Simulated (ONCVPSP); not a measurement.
**An ONCV potential for tungsten, from input to tests**

Task: generate the file, and judge it by its errors in other configurations, its logarithmic derivatives, its ghosts and its cutoff.

The numbers are computed with ONCVPSP 4.0.1.1 (patched build) (PBE, scalar-relativistic, spin-unpolarised reference atom).

## (1) Settings

The settings as typed:

```json
{"element": "tungsten (W, Z = 74)", "type": "optimised norm-conserving Vanderbilt (ONCV)", "frozen core": "[Kr] 4d10 4f14", "valence charge": "14", "reference configuration": "5s2 5p6 5d4.5 6s1.5", "partial waves": "5s+6s: rc 1.80 bohr, ncon 4, nbas 8, qcut 7.5 1/bohr, 2 projectors; 5p: rc 1.85 bohr, ncon 4, nbas 7, qcut 7.4 1/bohr, 2 projectors, debl 2.2 Ha; 5d: rc 1.85 bohr, ncon 5, nbas 10, qcut 4.6 1/bohr, 2 projectors, debl 2.7 Ha", "local potential": "polynomial inside 1.30 bohr (lpopt 5, dvloc0 0 Ha)", "core correction": "Teter function, fcfact 4.5, rcfact 1.25"}
```

An earlier all-electron run gives the scale for the radii.

All-electron outer shells of the reference configuration (PBE, scalar-relativistic, ld1.x):

| shell | level (eV) | outermost node (bohr) | outermost maximum (bohr) |
| --- | --- | --- | --- |
| 5s | -78.06 | 0.53 | 0.96 |
| 5p | -42.26 | 0.57 | 1.09 |
| 4f | -32.17 | – | 0.43 |
| 6s | -5.41 | 1.28 | 2.67 |
| 5d | -3.86 | 0.63 | 1.50 |
| 6p | -1.24 | 1.54 | 3.84 |

## (2) Generation

W.dat reads:

```
# ATOM AND REFERENCE CONFIGURATION
# atsym  z   nc   nv     iexc    psfile
  W 74.00   10    4        4      upf
#
#   n    l    f
    1    0    2.00
    2    0    2.00
    2    1    6.00
    3    0    2.00
    3    1    6.00
    3    2   10.00
    4    0    2.00
    4    1    6.00
    4    2   10.00
    4    3   14.00
    5    0    2.00
    5    1    6.00
    5    2    4.50
    6    0    1.50
#
# PSEUDOPOTENTIAL AND OPTIMIZATION
# lmax
    2
#
#   l,   rc,      ep,       ncon, nbas, qcut
    0    1.80    0.00    4    8    7.50
    1    1.85    0.00    4    7    7.40
    2    1.85    0.00    5   10    4.60
#
# LOCAL POTENTIAL
# lloc, lpopt,  rc(5),   dvloc0
    4    5    1.30    0.00
#
# VANDERBILT-KLEINMAN-BYLANDER PROJECTORs
# l, nproj, debl
    0    2    1.10
    1    2    2.20
    2    2    2.70
#
# MODEL CORE CHARGE
# icmod, fcfact, rcfact
    3    4.50    1.25
#
# LOG DERIVATIVE ANALYSIS
# epsh1, epsh2, depsh
   -4.00    5.00    0.02
#
# OUTPUT GRID
# rlmax, drl
    6.00    0.01
#
# TEST CONFIGURATIONS
# ncnf
    4
# nvcnf
#   n    l    f
    4
    5    0    2.00
    5    1    6.00
    5    2    4.00
    6    0    2.00
#
    4
    5    0    2.00
    5    1    6.00
    5    2    4.00
    6    0    1.00
#
    4
    5    0    2.00
    5    1    6.00
    5    2    4.00
    6    0    0.00
#
    4
    5    0    2.00
    5    1    5.00
    5    2    4.00
    6    0    2.00
#
```

Command:

```
$ oncvpsp.x < W.dat > W.out
```

The output, W.out (without the consistency checks and plot data):

```text
ONCVPSP  (Optimized Norm-Conservinng Vanderbilt PSeudopotential)
scalar-relativistic version 4.0.1.1, modified

#   n    l    f        energy (Ha)
    1    0    2.00    -2.5539798E+03
    2    0    2.00    -4.4077405E+02
    2    1    6.00    -3.8543029E+02
    3    0    2.00    -1.0148426E+02
    3    1    6.00    -8.5097794E+01
    3    2   10.00    -6.6264236E+01
    4    0    2.00    -2.0906106E+01
    4    1    6.00    -1.5532102E+01
    4    2   10.00    -8.7239930E+00
    4    3   14.00    -1.1822212E+00
    5    0    2.00    -2.8685220E+00
    5    1    6.00    -1.5529890E+00
    5    2    4.50    -1.4201051E-01
    6    0    1.50    -1.9894580E-01

Reference configufation results
  iterations    28
  all-electron total energy (Ha)   -1.61424878D+04

Begin loop to  construct optimized pseudo wave functions
and semi-local pseudopoentials for all angular momenta

Calculating optimized projector #   1

 for l=   0

    Fraction of norm inside rc  0.965746
    Optimizing pswf for qcut=   7.51 a_B^-1,  ecut=  28.21 Ha
    Residual kinetic energy error=  4.16D-07 Ha

    Energy error per electron        Cutoff
         Ha          eV             Ha
         0.01000     0.27211       13.98
         0.00100     0.02721       18.59
         0.00010     0.00272       22.13
         0.00001     0.00027       24.96

Calculating optimized projector #   2

 for l=   0

    Fraction of norm inside rc  0.073408
    Optimizing pswf for qcut=   7.51 a_B^-1,  ecut=  28.21 Ha
    Residual kinetic energy error=  7.82D-07 Ha

    Energy error per electron        Cutoff
         Ha          eV             Ha
         0.01000     0.27211       10.97
         0.00100     0.02721       17.34
         0.00010     0.00272       21.73
         0.00001     0.00027       25.08

   Wellstate for l =  1  n =  7
     eigenvalue =   0.6470
     asymptotic potential =   1.1470
     half-point radius =  5.8273

Calculating optimized projector #   1

 for l=   1

    Fraction of norm inside rc  0.904993
    Optimizing pswf for qcut=   7.40 a_B^-1,  ecut=  27.39 Ha
    Residual kinetic energy error=  7.29D-07 Ha

    Energy error per electron        Cutoff
         Ha          eV             Ha
         0.01000     0.27211        8.53
         0.00100     0.02721       11.48
         0.00010     0.00272       19.98
         0.00001     0.00027       23.76

Calculating optimized projector #   2

 for l=   1

    Fraction of norm inside rc  0.053140
    Optimizing pswf for qcut=   7.40 a_B^-1,  ecut=  27.39 Ha
    Residual kinetic energy error=  2.47D-06 Ha

    Energy error per electron        Cutoff
         Ha          eV             Ha
         0.01000     0.27211        7.07
         0.00100     0.02721        9.89
         0.00010     0.00272       20.28
         0.00001     0.00027       24.97

   Wellstate for l =  2  n =  7
     eigenvalue =   2.5580
     asymptotic potential =   3.0580
     half-point radius =  3.5990

Calculating optimized projector #   1

 for l=   2

    Fraction of norm inside rc  0.472767
    Optimizing pswf for qcut=   4.59 a_B^-1,  ecut=  10.56 Ha
    Residual kinetic energy error=  7.03D-03 Ha

    Energy error per electron        Cutoff
         Ha          eV             Ha
         0.01000     0.27211       10.00
         0.00100     0.02721       22.67
         0.00010     0.00272       95.92
         0.00001     0.00027      111.24

Calculating optimized projector #   2

 for l=   2

    Fraction of norm inside rc  0.113767
    Optimizing pswf for qcut=   4.59 a_B^-1,  ecut=  10.56 Ha
    Residual kinetic energy error=  2.12D-02 Ha

    Energy error per electron        Cutoff
         Ha          eV             Ha
         0.01000     0.27211       11.76
         0.00100     0.02721       17.66
         0.00010     0.00272       40.63
         0.00001     0.00027       90.29

Construct Vanderbilt / Kleinmman-Bylander projectors

B matrix Hermiticity error, ll=   0
   1   2    3.4616E-04

  Orthonormal projector coefficients  1.0821E+01  1.6712E+00

B matrix Hermiticity error, ll=   1
   1   2   -2.2476E-04

  Orthonormal projector coefficients  7.0840E+00  1.1714E+00

B matrix Hermiticity error, ll=   2
   1   2   -2.5114E-04

  Orthonormal projector coefficients  8.0141E+00  3.0779E+00

Model core correction analysis
  based on d2Exc/dn_idn_j

d2excae - all-electron derivatives

   -2.851529D-02   -2.475483D-02   -1.005209D-02   -1.525337D-03
   -2.475484D-02   -2.483826D-02   -1.368663D-02   -2.489195D-03
   -1.005209D-02   -1.368663D-02   -1.749769D-02   -1.342577D-02
   -1.525214D-03   -2.488800D-03   -1.342369D-02   -2.467567D-02

d2excps - pseudofunction derivatives with no core correction

   -4.791643D-02   -3.510721D-02   -1.202780D-02   -3.064369D-03
   -3.510877D-02   -3.172139D-02   -1.543388D-02   -3.277269D-03
   -1.202808D-02   -1.543396D-02   -1.848410D-02   -1.363358D-02
   -3.064815D-03   -3.276899D-03   -1.363144D-02   -2.493441D-02

rms 2nd derivative error    6.418619E-03

rmatch, rhocmatch    0.9527    9.7064

Teter function model core charge with specified parameters

d2excps - pseudofunction derivatives with core correction

   -3.077616D-02   -2.626814D-02   -1.064093D-02   -1.779034D-03
   -2.626815D-02   -2.613294D-02   -1.452336D-02   -2.662749D-03
   -1.064093D-02   -1.452339D-02   -1.837397D-02   -1.354209D-02
   -1.778914D-03   -2.662333D-03   -1.353995D-02   -2.482703D-02

rms 2nd derivative error    9.509350E-04

Pseudoatom total energy  -68.656308

Diagnostic tests using Vanderbilt-Kleinman-Bylander pseudopotentials
  1 or more projectors used as specified by nproj input data

   l    rcore       rmatch      e in        delta e   norm test  slope test

   0   1.8068413   1.8617009  -2.8685220   0.0000030   1.0002134   1.0001991
   0   1.8068413   1.8617009  -0.1989458   0.0000030   1.0000360   1.0000288

   1   1.8505973   1.9067855  -1.5529890  -0.0000005   1.0001502   1.0001546
   1   1.8505973   1.9067855   0.6470110   0.0000222   1.0002878   1.0002878

   2   1.8505973   1.9067855  -0.1420105   0.0000028   1.0000556   1.0000737
   2   1.8505973   1.9067855   2.5579895   0.0000520   1.0003186   1.0003186

 Testing for bound ghosts
   n   l    E NL Schr. Eq   E Basis Diag.   E Cutoff

   1   0       -2.868519       -2.868519     81.15
   2   0       -0.198943       -0.162178     81.15

   2   1       -1.552989       -1.552986     65.38

   3   2       -0.142008       -0.135118    161.65

 Testing for highly-localized positive-energy ghosts
       l    <radius>/rc     E Basis Diag.   E Cutoff

       0        0.785029        6.447054     81.15  WARNING - GHOST(+)

Test configuration 0

   n   l     f        eae           eps        diff
   1   0  2.0000-2553.97984504
   2   0  2.0000 -440.77405068
   2   1  6.0000 -385.43029219
   3   0  2.0000 -101.48426060
   3   1  6.0000  -85.09779418
   3   2 10.0000  -66.26423590
   4   0  2.0000  -20.90610636
   4   1  6.0000  -15.53210212
   4   2 10.0000   -8.72399297
   4   3 14.0000   -1.18222121
   5   0  2.0000   -2.86852203   -2.86851905    2.99D-06
   5   1  6.0000   -1.55298896   -1.55298948   -5.24D-07
   5   2  4.5000   -0.14201051   -0.14200767    2.84D-06
   6   0  1.5000   -0.19894580   -0.19894280    3.00D-06

    Total energies and differences
      AE_ref= -1.61424878D+04  AE_tst= -1.61424878D+04  dif=  0.00D+00
      PS_ref= -6.86563077D+01  PS_tst= -6.86563077D+01  dif=  4.26D-14
      PSP excitation error= -4.26D-14

Test configuration 1

   n   l     f        eae           eps        diff
   1   0  2.0000-2554.01648257
   2   0  2.0000 -440.81249975
   2   1  6.0000 -385.46869021
   3   0  2.0000 -101.52222840
   3   1  6.0000  -85.13576036
   3   2 10.0000  -66.30236720
   4   0  2.0000  -20.94403960
   4   1  6.0000  -15.57010256
   4   2 10.0000   -8.76214472
   4   3 14.0000   -1.22032709
   5   0  2.0000   -2.90589091   -2.90525713    6.34D-04
   5   1  6.0000   -1.58764932   -1.58754117    1.08D-04
   5   2  4.0000   -0.16464925   -0.16472912   -7.99D-05
   6   0  2.0000   -0.20995059   -0.20992085    2.97D-05

    Total energies and differences
      AE_ref= -1.61424878D+04  AE_tst= -1.61425134D+04  dif= -2.55D-02
      PS_ref= -6.86563077D+01  PS_tst= -6.86818983D+01  dif= -2.56D-02
      PSP excitation error=  4.95D-05

Test configuration 2

   n   l     f        eae           eps        diff
   1   0  2.0000-2554.29339267
   2   0  2.0000 -441.08744223
   2   1  6.0000 -385.74369191
   3   0  2.0000 -101.79738334
   3   1  6.0000  -85.41091876
   3   2 10.0000  -66.57739252
   4   0  2.0000  -21.21929772
   4   1  6.0000  -15.84531711
   4   2 10.0000   -9.03722917
   4   3 14.0000   -1.49534176
   5   0  2.0000   -3.18114191   -3.18164305   -5.01D-04
   5   1  6.0000   -1.86379527   -1.86409926   -3.04D-04
   5   2  4.0000   -0.43098130   -0.43097766    3.64D-06
   6   0  1.0000   -0.44766545   -0.44758188    8.36D-05

    Total energies and differences
      AE_ref= -1.61424878D+04  AE_tst= -1.61421869D+04  dif=  3.01D-01
      PS_ref= -6.86563077D+01  PS_tst= -6.83553638D+01  dif=  3.01D-01
      PSP excitation error= -2.29D-05

Test configuration 3

   n   l     f        eae           eps        diff
   1   0  2.0000-2554.61257383
   2   0  2.0000 -441.40399517
   2   1  6.0000 -386.06033646
   3   0  2.0000 -102.11383988
   3   1  6.0000  -85.72738216
   3   2 10.0000  -66.89373317
   4   0  2.0000  -21.53583630
   4   1  6.0000  -16.16181158
   4   2 10.0000   -9.35356450
   4   3 14.0000   -1.81143461
   5   0  2.0000   -3.49679521   -3.49906025   -2.27D-03
   5   1  6.0000   -2.17922323   -2.18020984   -9.87D-04
   5   2  4.0000   -0.73062511   -0.73040064    2.24D-04

    Total energies and differences
      AE_ref= -1.61424878D+04  AE_tst= -1.61416107D+04  dif=  8.77D-01
      PS_ref= -6.86563077D+01  PS_tst= -6.77791445D+01  dif=  8.77D-01
      PSP excitation error= -1.80D-05

Test configuration 4

   n   l     f        eae           eps        diff
   1   0  2.0000-2554.53159403
   2   0  2.0000 -441.31052872
   2   1  6.0000 -385.96832335
   3   0  2.0000 -102.01138813
   3   1  6.0000  -85.62513405
   3   2 10.0000  -66.79179464
   4   0  2.0000  -21.43396303
   4   1  6.0000  -16.06050178
   4   2 10.0000   -9.25233696
   4   3 14.0000   -1.70551182
   5   0  2.0000   -3.36502560   -3.38020317   -1.52D-02
   5   1  5.0000   -2.02729124   -2.03677302   -9.48D-03
   5   2  4.0000   -0.53582316   -0.53665005   -8.27D-04
   6   0  2.0000   -0.49517553   -0.49580957   -6.34D-04

    Total energies and differences
      AE_ref= -1.61424878D+04  AE_tst= -1.61407148D+04  dif=  1.77D+00
      PS_ref= -6.86563077D+01  PS_tst= -6.68769809D+01  dif=  1.78D+00
      PSP excitation error= -6.29D-03
```

Run time: 5.3 s. Hardware: 1 thread of Intel Xeon Platinum 8488C, shared host.

All-electron and pseudo partial waves u(r) = r·R(r), from the program's wave files:

| r (bohr) | 5p AE | 5p PS | 5s AE | 5s PS |
| --- | --- | --- | --- | --- |
| 0.093 | 0.1253 | 0.0180 | 0.0680 | 0.1080 |
| 0.185 | 0.2595 | 0.0699 | 0.3069 | 0.2197 |
| 0.278 | -0.2857 | 0.1530 | -0.3798 | 0.3404 |
| 0.370 | -0.5376 | 0.2594 | -0.6197 | 0.4676 |
| 0.463 | -0.3970 | 0.3836 | -0.3429 | 0.6001 |
| 0.555 | -0.0651 | 0.5136 | 0.1250 | 0.7282 |
| 0.648 | 0.2972 | 0.6428 | 0.5667 | 0.8457 |
| 0.740 | 0.5994 | 0.7590 | 0.8833 | 0.9406 |
| 0.833 | 0.8207 | 0.8570 | 1.0708 | 1.0073 |
| 0.925 | 0.9574 | 0.9287 | 1.1461 | 1.0393 |
| 1.018 | 1.0254 | 0.9723 | 1.1407 | 1.0363 |
| 1.110 | 1.0392 | 0.9863 | 1.0823 | 1.0010 |
| 1.203 | 1.0144 | 0.9731 | 0.9918 | 0.9382 |
| 1.295 | 0.9641 | 0.9370 | 0.8877 | 0.8570 |
| 1.388 | 0.8975 | 0.8824 | 0.7786 | 0.7639 |
| 1.480 | 0.8234 | 0.8165 | 0.6741 | 0.6684 |
| 1.573 | 0.7457 | 0.7433 | 0.5760 | 0.5744 |
| 1.665 | 0.6697 | 0.6691 | 0.4887 | 0.4884 |
| 1.758 | 0.5962 | 0.5960 | 0.4107 | 0.4106 |
| 1.850 | 0.5281 | 0.5280 | 0.3437 | 0.3436 |
| 1.943 | 0.4649 | 0.4648 | 0.2857 | 0.2856 |
| 2.035 | 0.4080 | 0.4080 | 0.2370 | 0.2369 |
| 2.128 | 0.3564 | 0.3564 | 0.1955 | 0.1954 |
| 2.220 | 0.3109 | 0.3108 | 0.1611 | 0.1611 |
| 2.313 | 0.2701 | 0.2700 | 0.1321 | 0.1321 |
| 2.405 | 0.2345 | 0.2345 | 0.1084 | 0.1084 |

Densities times 4π (e/bohr³); a dash where the program caps the true core:

| r (bohr) | pseudo valence | true core | model core |
| --- | --- | --- | --- |
| 0.093 | 3.09 | – | 42.84 |
| 0.278 | 5.048 | – | 36.73 |
| 0.463 | 7.897 | – | 26.89 |
| 0.648 | 10.08 | – | 16.63 |
| 0.833 | 10.42 | 22.78 | 8.542 |
| 1.018 | 8.946 | 6.265 | 3.532 |
| 1.203 | 6.6 | 1.988 | 1.114 |
| 1.388 | 4.291 | 0.7031 | 0.2403 |
| 1.573 | 2.612 | 0.2674 | 0.02609 |
| 1.758 | 1.597 | 0.1071 | 0.0001414 |
| 1.943 | 1.015 | 0.04451 | 0.0008745 |
| 2.128 | 0.6771 | 0.01908 | 0.000492 |
| 2.313 | 0.4725 | 0.008383 | 2.445e-05 |

## (3) Transferability, from the output's test configurations

Energies count from the reference configuration 5s2 5p6 5d4.5 6s1.5; the error is all-electron less pseudo.

```tsv
valence configuration	charge	ΔE all-electron (eV)	error AE − PS (meV)
5s2 5p6 5d4 6s2	0	-0.695	+1.3
5s2 5p6 5d4 6s1	+1	8.188	-0.6
5s2 5p6 5d4 6s0	+2	23.868	-0.5
5s2 5p5 5d4 6s2	+1	48.247	-171
```

## (4) Does it scatter like the atom?

Taken from the files of the generation run. The phase is arctan(r·R′/R) of the radial function R, unwrapped, with energies in Ha. A pole is an energy at which the radial function vanishes at the test radius. The pseudo phase is shifted by a multiple of π to meet the all-electron one at the reference energy. Levels narrower than the energy grid can be missing from the poles. The last column is the largest difference on the grid between −0.5 and +0.5 Ha.

| channel | radius (bohr) | reference (Ha) | poles AE | poles PS | window around the reference with phases within 0.05 rad (Ha) | largest difference near zero (rad) |
| --- | --- | --- | --- | --- | --- | --- |
| s | 1.83 | -0.20 | -2.59 | -2.59, 4.86 | the whole range | 0.000 |
| p | 1.87 | -1.55 | -1.05 | -1.05 | the whole range | 0.000 |
| d | 1.87 | -0.14 | 1.18 | 1.18 | the whole range | 0.000 |

Phases (rad) along the scan:

| E (Ha) | s AE | s PS | p AE | p PS |
| --- | --- | --- | --- | --- |
| -3.98 | 1.143 | 1.143 | 1.268 | 1.268 |
| -3.50 | 0.824 | 0.824 | 1.216 | 1.216 |
| -3.02 | -1.068 | -1.068 | 1.124 | 1.123 |
| -2.54 | -1.593 | -1.593 | 0.897 | 0.897 |
| -2.06 | -1.729 | -1.729 | -0.076 | -0.076 |
| -1.58 | -1.818 | -1.818 | -1.269 | -1.269 |
| -1.10 | -1.909 | -1.909 | -1.555 | -1.555 |
| -0.62 | -2.032 | -2.032 | -1.683 | -1.683 |
| -0.14 | -2.240 | -2.240 | -1.781 | -1.781 |
| 0.34 | -2.666 | -2.667 | -1.889 | -1.889 |
| 0.82 | -3.416 | -3.418 | -2.052 | -2.052 |
| 1.30 | -4.005 | -4.007 | -2.374 | -2.374 |
| 1.78 | -4.287 | -4.289 | -3.098 | -3.100 |
| 2.26 | -4.432 | -4.434 | -3.889 | -3.892 |
| 2.74 | -4.519 | -4.522 | -4.251 | -4.254 |
| 3.22 | -4.577 | -4.582 | -4.418 | -4.420 |
| 3.70 | -4.620 | -4.627 | -4.511 | -4.514 |
| 4.18 | -4.655 | -4.663 | -4.572 | -4.575 |
| 4.66 | -4.683 | -4.697 | -4.615 | -4.620 |

## (5) Plane-wave cutoff and ghosts

From the same output: the cutoffs (Ha) at which the residual kinetic energy of the hardest occupied pseudo-wave falls to 1 and 0.1 mHa per electron are 23 Ha and 96 Ha.

The program's own ghost test: no bound ghost flagged; GHOST(+) flagged for s at 175.4 eV.

Cutoff (Ha) at which the first wave of each channel reaches a given error (Ha per electron):

| error | s | p | d |
| --- | --- | --- | --- |
| 1.0e-02 | 14.0 | 8.5 | 10.0 |
| 3.2e-03 | 16.5 | 9.7 | 12.0 |
| 1.0e-03 | 18.6 | 11.5 | 22.7 |
| 3.2e-04 | 20.5 | 17.0 | 61.0 |
| 1.0e-04 | 22.1 | 20.0 | 95.9 |
| 3.2e-05 | 23.5 | 22.0 | 105.2 |
| 1.0e-05 | 25.0 | 23.8 | 111.2 |

## (6) Outcome

| quantity | value |
| --- | --- |
| cutoffs for 1 and 0.1 mHa per electron, occupied waves | 23 Ha and 96 Ha |
| bound ghosts | none found |
| GHOST(+) flags | s at 175 eV |
| largest test error (AE − PS) | -171 meV, for 5s2 5p5 5d4 6s2 |
| largest phase difference near zero energy, channels read | 0.000 rad |
| rms error of d²Exc/dn², without and with the model core | 6.42 and 0.95 mHa |

By total energies transferability is poor: the largest error is 171 meV on 48.2 eV, for 5s2 5p5 5d4 6s2. That test lies far up in energy; among those under 40 eV, nearer to bonding, the largest error is 1.3 meV. It counts as of middling hardness, with 23 Ha needed at the looser tolerance. The tighter tolerance needs 96 Ha, and converged work needs a cutoff nearer that. At the looser tolerance the 5d wave is the slowest; 5s needs 19 Ha. The program's ghost test flags no bound state. Near zero energy the phases of the channels with partial waves agree within 0.001 rad. The program also flags highly localised states, GHOST(+) (s). 
